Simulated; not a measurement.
# WS: a scan of the volume, part 3 of 4

Aim, for WS: follow energy and moments against volume.

DFT PBE+U, scalar-relativistic, plane waves, PAW. Earlier steps stand in the parts before.

**4. V/V0 = 1.1, start: ferromagnetic**

File input.yaml:

```yaml
crystal:
  lattice:
    - [0.0, 2.830493876, 2.830493876]
    - [2.830493876, 0.0, 2.830493876]
    - [2.830493876, 2.830493876, 0.0]
  atoms:
    - { symbol: W, position: [0.0, 0.0, 0.0], spin: 1.0 }
    - { symbol: S, position: [0.5, 0.5, 0.5] }
basis:
  ecutwfc: 420
kpoints:
  mp_grid: { grid: [14, 14, 14] }
hamiltonian:
  xc: pbe
  hubbard: { sites: [{ species: W, l: d, u_eff: 6.2 }] }
scf:
  occupations: { method: gaussian, width: 0.1 }
output:
  forces: true
  stress: true
  eigenvalues: true
  populations: true
magnetization:
  spin_polarized: true
```

Command:

```console
dft run input.yaml --threads 1 --pin off --max-ram 2560MiB --backend cpu --events-out ev --progress --plain --runs-dir out
```

Output:

```text
Warning: RAYON_NUM_THREADS=1 ignored (pool sized by the plan → 1); use --threads N
W: projections on atomic orbitals take those of the free atom [Kr 4d10 4f14] 5s2 5p6 5d4 6s2, of charge +0.00 (hamiltonian.pseudopotentials.projection_atoms); the dataset's partial waves leave at most 6.5e-5 of an orbital's norm unspanned inside its sphere
S: projections on atomic orbitals take those of the free atom [Ne] 3s2 3p4, of charge +0.00 (hamiltonian.pseudopotentials.projection_atoms); the dataset's partial waves leave at most 1.6e-7 of an orbital's norm unspanned inside its sphere
Engine: dft, aarch64-unknown-linux-gnu
Pseudopotentials: kind: paw
Pseudopotential: W, paw, valence charge 14, recommended cutoff 420 eV (normal), W.paw
Pseudopotential: S, paw, valence charge 6, recommended cutoff 420 eV (normal), S.paw
Functional definition: PBE
  parameter kappa = 0.804
  parameter beta = 0.06672455060314922
  exchange = pbe_x(kappa = kappa, mu = beta*pi^2/3)
  correlation = pbe_c(beta = beta)
Crystal: 2 atoms, lattice volume = 45.354 Å³
Basis set: ecut = 420 eV, 893 PW (Γ), exchange–correlation on 54×54×54 points (8 copies of the dense FFT grid, shifted against one another)
Bands: 15, of which v1, the nominal top of the filled ones, is band 10 counted from 1 (9 counted from 0)
Symmetry: 48 space group operations
Space group: Fm-3m (ITA 225), of the structure as read, at distance tolerance 3.6e-5 Å
Magnetic group: BNS 225.116 (UNI 1618), of the structure as read, at distance tolerance 3.6e-5 Å
k-points: 104 of 2744
Non-local potential: W, projectors of the file, l = 0: 3, l = 1: 2, l = 2: 2, l = 3: 1
Non-local potential: S, projectors of the file, l = 0: 2, l = 1: 2, l = 2: 2
PAW form: soft (Blöchl's): semilocal exchange-correlation on the pseudo side does not see the compensation charge
PAW one-centre angular grid: W, 590 points (default); XC on 64 Gauss nodes
PAW one-centre angular grid: S, 110 points (default); XC on 64 Gauss nodes
Initial density: superposition of atomic densities (chi_scale 0.1, normalization cell)
Starting moments: Σ|m| = 1 μB on 1 of 2 sites
Initial wavefunctions: pseudopotential atomic-orbital guess
Functional: x = pbe(κ = 0.804, μ = 0.2195149727645171), c = pbe(β = 0.06672455060314922)
SCF iter   1: F=—  HF=-11276.551108 eV  |F-HF|=—  |Δ(HF+E_count)|=         —  Δρ=4.45e-2 (↑3.17e-2 ↓4.45e-2)  dr2=7.57e-1  dr2_m=5.13e-1  M=2.807 μB ∫|m|=2.808 μB  β_m=1.00  ethr=3.10e-3  ⟨swp⟩=5.1  Hψ=17224  notcnv=0
preconditioner: auto → Kerker (q_TF=auto, 2.380 Å⁻¹)  [metal: Δε(μ)=0.006 eV  Ē_g=7.631 eV  σ=0.100 eV  W_gap=0.04  n_scr=14 (ndim 8)  ℏωp=19.1 eV  f_vac=0.000  D(μ)=2.75/eV (n_scr^D=26)]
spin=Collinear: Kerker preconditioning applied to the charge; magnetization (m = ρ↑ − ρ↓) channel mixes plain (no charge-response kernel on spin).
SCF iter   2: F=—  HF=-11278.459642 eV  |F-HF|=—  |Δ(HF+E_count)|=    1.91e0  Δρ=2.58e-2 (↑2.58e-2 ↓2.56e-2)  dr2=1.78e-1  dr2_m=2.29e-1  M=3.863 μB ∫|m|=3.903 μB  β_m=1.00  ethr=3.10e-3  ⟨swp⟩=2.5  Hψ=6396  notcnv=0  defer=123
SCF iter   3: F=—  HF=-11279.743485 eV  |F-HF|=—  |Δ(HF+E_count)|=    1.28e0  Δρ=9.12e-3 (↑8.98e-3 ↓9.12e-3)  dr2=8.58e-2  dr2_m=1.42e-2  M=4.000 μB ∫|m|=4.171 μB  β_m=1.00  ethr=8.92e-4  ⟨swp⟩=2.5  Hψ=5492  notcnv=0  defer=123
SCF iter   4: F=—  HF=-11280.345838 eV  |F-HF|=—  |Δ(HF+E_count)|=   6.02e-1  Δρ=4.87e-3 (↑4.87e-3 ↓1.84e-3)  dr2=1.48e-2  dr2_m=2.84e-3  M=4.000 μB ∫|m|=4.283 μB  β_m=1.00  ethr=4.29e-4  ⟨swp⟩=2.1  Hψ=5468  notcnv=0  defer=125
SCF iter   5: F=—  HF=-11280.657942 eV  |F-HF|=—  |Δ(HF+E_count)|=   3.12e-1  Δρ=3.20e-3 (↑3.20e-3 ↓1.46e-3)  dr2=1.02e-2  dr2_m=9.46e-4  M=4.000 μB ∫|m|=4.340 μB  β_m=1.00  ethr=7.40e-5  ⟨swp⟩=1.5  Hψ=4245  notcnv=0  defer=125
SCF iter   6: F=—  HF=-11280.819309 eV  |F-HF|=—  |Δ(HF+E_count)|=   1.61e-1  Δρ=1.17e-3 (↑1.01e-3 ↓1.17e-3)  dr2=1.51e-3  dr2_m=2.16e-4  M=4.000 μB ∫|m|=4.371 μB  β_m=1.00  ethr=5.12e-5  ⟨swp⟩=2.7  Hψ=5695  notcnv=0  defer=124
SCF iter   7: F=—  HF=-11280.903355 eV  |F-HF|=—  |Δ(HF+E_count)|=   8.40e-2  Δρ=1.49e-3 (↑1.49e-3 ↓7.05e-4)  dr2=1.43e-3  dr2_m=3.09e-4  M=4.000 μB ∫|m|=4.402 μB  β_m=1.00  ethr=7.55e-6  ⟨swp⟩=2.1  Hψ=4365  notcnv=0  defer=122
SCF iter   8: F=—  HF=-11280.947716 eV  |F-HF|=—  |Δ(HF+E_count)|=   4.44e-2  Δρ=6.12e-4 (↑5.67e-4 ↓6.12e-4)  dr2=3.61e-4  dr2_m=8.15e-5  M=4.000 μB ∫|m|=4.422 μB  β_m=1.00  ethr=7.16e-6  ⟨swp⟩=2.5  Hψ=4421  notcnv=0  defer=119
SCF iter   9: F=—  HF=-11280.971170 eV  |F-HF|=—  |Δ(HF+E_count)|=   2.35e-2  Δρ=7.34e-4 (↑7.34e-4 ↓2.97e-4)  dr2=4.46e-4  dr2_m=7.94e-5  M=4.000 μB ∫|m|=4.439 μB  β_m=1.00  ethr=1.81e-6  ⟨swp⟩=2.2  Hψ=4393  notcnv=0  defer=119
SCF iter  10: F=—  HF=-11280.983647 eV  |F-HF|=—  |Δ(HF+E_count)|=   1.25e-2  Δρ=2.41e-4 (↑1.86e-4 ↓2.41e-4)  dr2=2.14e-6  dr2_m=1.80e-5  M=4.000 μB ∫|m|=4.449 μB  β_m=1.00  ethr=1.81e-6  ⟨swp⟩=2.0  Hψ=5174  notcnv=0  defer=119
SCF iter  11: F=—  HF=-11280.990467 eV  |F-HF|=—  |Δ(HF+E_count)|=   6.82e-3  Δρ=4.30e-4 (↑4.30e-4 ↓1.29e-4)  dr2=8.48e-5  dr2_m=3.08e-5  M=4.000 μB ∫|m|=4.460 μB  β_m=1.00  ethr=1.07e-8  ⟨swp⟩=3.0  Hψ=6096  notcnv=0  defer=117
SCF iter  12: F=—  HF=-11280.994293 eV  |F-HF|=—  |Δ(HF+E_count)|=   3.83e-3  Δρ=5.02e-4 (↑5.02e-4 ↓7.40e-5)  dr2=2.22e-4  dr2_m=2.36e-5  M=4.000 μB ∫|m|=4.468 μB  β_m=1.00  ethr=1.07e-8  ⟨swp⟩=3.0  Hψ=5769  notcnv=0  defer=116
SCF iter  13: F=—  HF=-11280.996604 eV  |F-HF|=—  |Δ(HF+E_count)|=   2.31e-3  Δρ=7.72e-4 (↑7.72e-4 ↓2.24e-4)  dr2=7.58e-4  dr2_m=3.27e-5  M=4.000 μB ∫|m|=4.476 μB  β_m=1.00  ethr=1.07e-8  ⟨swp⟩=2.7  Hψ=5872  notcnv=0  defer=115
SCF iter  14: F=—  HF=-11280.997872 eV  |F-HF|=—  |Δ(HF+E_count)|=   1.27e-3  Δρ=7.25e-4 (↑7.25e-4 ↓3.10e-4)  dr2=8.11e-4  dr2_m=2.00e-5  M=4.000 μB ∫|m|=4.481 μB  β_m=1.00  ethr=1.07e-8  ⟨swp⟩=2.7  Hψ=5478  notcnv=0  defer=115
SCF iter  15: F=—  HF=-11280.999109 eV  |F-HF|=—  |Δ(HF+E_count)|=   1.24e-3  Δρ=1.27e-3 (↑1.27e-3 ↓5.62e-4)  dr2=2.53e-3  dr2_m=5.62e-5  M=4.000 μB ∫|m|=4.487 μB  β_m=1.00  ethr=1.07e-8  ⟨swp⟩=3.0  Hψ=6183  notcnv=0  defer=116
SCF iter  16: F=—  HF=-11280.999101 eV  |F-HF|=—  |Δ(HF+E_count)|=   7.92e-6  Δρ=7.00e-4 (↑7.00e-4 ↓4.79e-4)  dr2=1.04e-3  dr2_m=9.98e-6  M=4.000 μB ∫|m|=4.489 μB  β_m=0.30  ethr=1.07e-8  ⟨swp⟩=3.3  Hψ=6332  notcnv=0  defer=115
Mixer restart at iter 16: flushing history
spin-set hold released at iteration 16 (site moments' squared step at or under half its running peak, from the soft ceiling on): the magnetisation degrees of freedom join the quasi-Newton model from the next iteration; the mixer history was flushed
SCF iter  17: F=—  HF=-11280.999203 eV  |F-HF|=—  |Δ(HF+E_count)|=   1.02e-4  Δρ=5.26e-4 (↑5.26e-4 ↓3.61e-4)  dr2=5.69e-4  dr2_m=6.67e-6  M=4.000 μB ∫|m|=4.489 μB  β_m=0.65  ethr=1.07e-8  ⟨swp⟩=3.0  Hψ=6138  notcnv=0  defer=115
SCF iter  18: F=—  HF=-11280.999324 eV  |F-HF|=—  |Δ(HF+E_count)|=   1.21e-4  Δρ=1.02e-4 (↑9.37e-5 ↓1.02e-4)  dr2=1.02e-5  dr2_m=1.43e-6  M=4.000 μB ∫|m|=4.493 μB  β_m=0.82  ethr=1.07e-8  ⟨swp⟩=3.7  Hψ=7125  notcnv=0  defer=114
SCF iter  19: F=—  HF=-11280.999327 eV  |F-HF|=—  |Δ(HF+E_count)|=   2.81e-6  Δρ=1.88e-5 (↑1.70e-5 ↓1.88e-5)  dr2=3.49e-7  dr2_m=4.06e-8  M=4.000 μB ∫|m|=4.494 μB  β_m=0.91  ethr=1.07e-8  ⟨swp⟩=2.0  Hψ=5214  notcnv=0  defer=114
iter 20 met the thresholds in force, and the SCF goes on: an eigenvalue changes by 0.55 meV, over its tolerance of 0.50 meV (output.eigenvalues, Limitations)
SCF iter  20: F=-11280.999328 eV  HF=-11280.999328 eV  |F-HF|=4.79e-8  |Δ(HF+E_count)|=   3.69e-7  Δρ=5.10e-6 (↑5.10e-6 ↓4.82e-6)  dr2=4.00e-8  dr2_m=1.34e-9  M=4.000 μB ∫|m|=4.494 μB  β_m=0.96  ethr=5.00e-10  ⟨swp⟩=5.2  Hψ=13691  notcnv=0
SCF iter  21: F=-11280.999328 eV  HF=-11280.999328 eV  |F-HF|=2.75e-9  |Δ(HF+E_count)|=   5.70e-8  Δρ=1.25e-6 (↑1.08e-6 ↓1.25e-6)  dr2=2.26e-9  dr2_m=9.49e-11  M=4.000 μB ∫|m|=4.494 μB  ethr=2.00e-10  ⟨swp⟩=2.4  Hψ=10663  notcnv=0
SCF 1 converged in 21 iterations: F = -11280.999328 eV  dr2 = 2.26e-9
Symmetry: 16 space group operations
k-points: 244 of 2744
Initial density: read from a saved state, or passed on in memory by an earlier SCF of this step, an earlier step, the calling program or the single point that the run made first
Starting moments: Σ|m| = 1 μB on 1 of 2 sites; this step starts from the density that it was given
Initial wavefunctions: those read from a saved state, or passed on in memory by an earlier step or the calling program
iter 1 solved again at ethr=1.13e-11 eV; its pass at ethr=5.00e-6 eV (dr2=2.26e-9 eV) is discarded
SCF iter   1: F=—  HF=-11280.999328 eV  |F-HF|=—  |Δ(HF+E_count)|=         —  Δρ=1.25e-6 (↑1.08e-6 ↓1.25e-6)  dr2=2.26e-9  dr2_m=9.52e-11  M=4.000 μB ∫|m|=4.494 μB  ethr=1.13e-11  ⟨swp⟩=1.0  Hψ=46725  notcnv=0
preconditioner: auto → Kerker (q_TF=auto, 2.380 Å⁻¹)  [metal: Δε(μ)=0.035 eV  Ē_g=9.763 eV  σ=0.100 eV  W_gap=0.19  n_scr=14 (ndim 8)  ℏωp=19.1 eV  f_vac=0.000  D(μ)=0.68/eV (n_scr^D=0)]
spin=Collinear: Kerker preconditioning applied to the charge; magnetization (m = ρ↑ − ρ↓) channel mixes plain (no charge-response kernel on spin).
SCF iter   2: F=—  HF=-11280.999325 eV  |F-HF|=—  |Δ(HF+E_count)|=   3.19e-6  Δρ=5.64e-5 (↑5.64e-5 ↓2.84e-5)  dr2=3.19e-6  dr2_m=1.33e-7  M=4.000 μB ∫|m|=4.494 μB  ethr=5.00e-6  ⟨swp⟩=1.0  Hψ=34828  notcnv=0
SCF iter   3: F=—  HF=-11280.999328 eV  |F-HF|=—  |Δ(HF+E_count)|=   3.07e-6  Δρ=6.98e-6 (↑6.98e-6 ↓2.24e-6)  dr2=4.03e-8  dr2_m=5.39e-9  M=4.000 μB ∫|m|=4.494 μB  ethr=5.00e-10  ⟨swp⟩=1.8  Hψ=18019  notcnv=0
SCF iter   4: F=-11280.999328 eV  HF=-11280.999328 eV  |F-HF|=3.46e-11  |Δ(HF+E_count)|=   1.14e-7  Δρ=2.18e-7 (↑2.18e-7 ↓1.49e-7)  dr2=8.67e-11  dr2_m=1.45e-12  M=4.000 μB ∫|m|=4.494 μB  ethr=2.98e-10  ⟨swp⟩=1.0  Hψ=16592  notcnv=0
an SCF along what the orbitals of the run's state read of its open shells (or to have them read: on a GPU, or by another smearing), with 32 of the crystal's symmetry operations given up (244 k-points in place of 104), reached no lower state that the run goes on to. This is no proof of a minimum
SCF converged after 21 iterations
an eigenvalue changed by more than its tolerance at an iteration that met the thresholds in force, so the SCF went on 1 time: the last check found none over its tolerance
Magnetization: 4.0000 μB (12.0000 up, 8.0000 down)
Absolute magnetization: 4.4934 μB (∫|ρ↑−ρ↓|, with the PAW one-centre terms)
Spin contamination: 0.1598 ħ² per cell (⟨S²⟩ above its minimum at these occupations)
Per-site moments (μB) at R_I (Å): [(3.1259539059293973, 1.16757872385), (-0.2235263815338172, 1.16757872385)]
Free energy (F): -11280.999328 eV
Harris-Foulkes:  -11280.999328 eV  (|F-HF|=2.75e-9)
Internal energy: -11280.995935 eV  (E = F + TS)
E sigma→0 (E₀):  -11280.997632 eV
Entropy (-TS):   -0.003392 eV (-1.696 meV/atom)
Fermi energy:    10.371901 eV
--- Per-component energies (eV) ---
  E_band       = -228.816980
  E_kinetic    = 554.859888
  E_local      = -1168.860199  (includes V_loc(G=0)·N_el)
  E_nonlocal   = 34.185373
  E_hartree    = 407.837057
  E_xc         = -360.758163
  E_vxc        = -322.003543  (∫ρ·V_xc dr)
  E_hubbard    = 2.205494  (on-site DFT+U / exact-exchange correction)
  E_vhub       = -9.985174  (the Hubbard potential's part of the band-sum identity)
  E_paw        = -9164.792670  (= ΣΔE_a)
  E_vpaw       = -132.686418  (= ΣTr[D̂ρ^β])
  E_aug_tail   = -0.000057  (compensation charges beyond the density's cutoff)
  E_ewald      = -1585.672659
  E_smearing   = -0.003392  (= −TS)
  E_closure    = 0.000000  (closes the sum)
  Σ components = -11280.999328   (vs F -11280.999328, Δ=0.00e0)
--- Forces (eV/Å), atoms counted from 1 ---
  atom   1  W     -0.00000000     0.00000000     0.00000000
  atom   2  S      0.00000000    -0.00000000    -0.00000000
  max |Σ_I F_I| component: 3.94e-30 eV/Å
--- Stress (GPa, compression-positive) ---
       -6.279264      -0.000000       0.000000
       -0.000000      -6.279264       0.000000
        0.000000      -0.000000      -6.279264
  P = ⅓ Tr σ = -6.2793 GPa (-62.793 kbar)
--- Band table (eV; the first three rows and the last of 208) ---
  k-point 0 ↑: bands = ["-63.8196", "-28.3421", "-28.3421", "-28.3421", "-3.5009", "5.7528", "5.7528", "5.7528", "7.9958", "7.9958", "8.1940", "8.1940", "8.1940", "9.7713", "18.7049"]
  k-point 1 ↑: bands = ["-63.8195", "-28.3436", "-28.3423", "-28.3423", "-3.4581", "5.6452", "5.7707", "5.7707", "7.4688", "7.4688", "7.8474", "8.8255", "8.8255", "10.2784", "18.6853"]
  k-point 2 ↑: bands = ["-63.8196", "-28.3478", "-28.3429", "-28.3429", "-3.3346", "5.2780", "5.7876", "5.7876", "7.0214", "7.0214", "7.4418", "9.6134", "9.6134", "11.2062", "18.1842"]
  k-point 103 ↓: bands = ["-62.2861", "-26.2718", "-26.2686", "-26.2631", "-2.4568", "6.1514", "6.3925", "6.4719", "13.1254", "14.1869", "15.0941", "15.1244", "16.5183", "16.8212", "18.5352"]
Occupation matrices written to <dir>
--- Löwdin populations: 2 sites ---
  site symbol       q [e]    m [muB]
     0      W     13.3242     4.3027
     1      S      6.5745    -0.3633
  spilling = 0.005065 (of n_electrons = 20.000000)
```

Wall time 69 s (1 thread of Arm Neoverse V2, shared host); peak memory 1 GiB.

Read-out: -5640.4988 eV/atom at zero smearing, pressure -6.28 GPa and no gap on the mesh. Site moments in spheres: W +3.13, S -0.22 μB; cell moment 4.00 μB. The log warns that the count of filled bands differs between k-points.

(Part 3 of 4 ends here.)
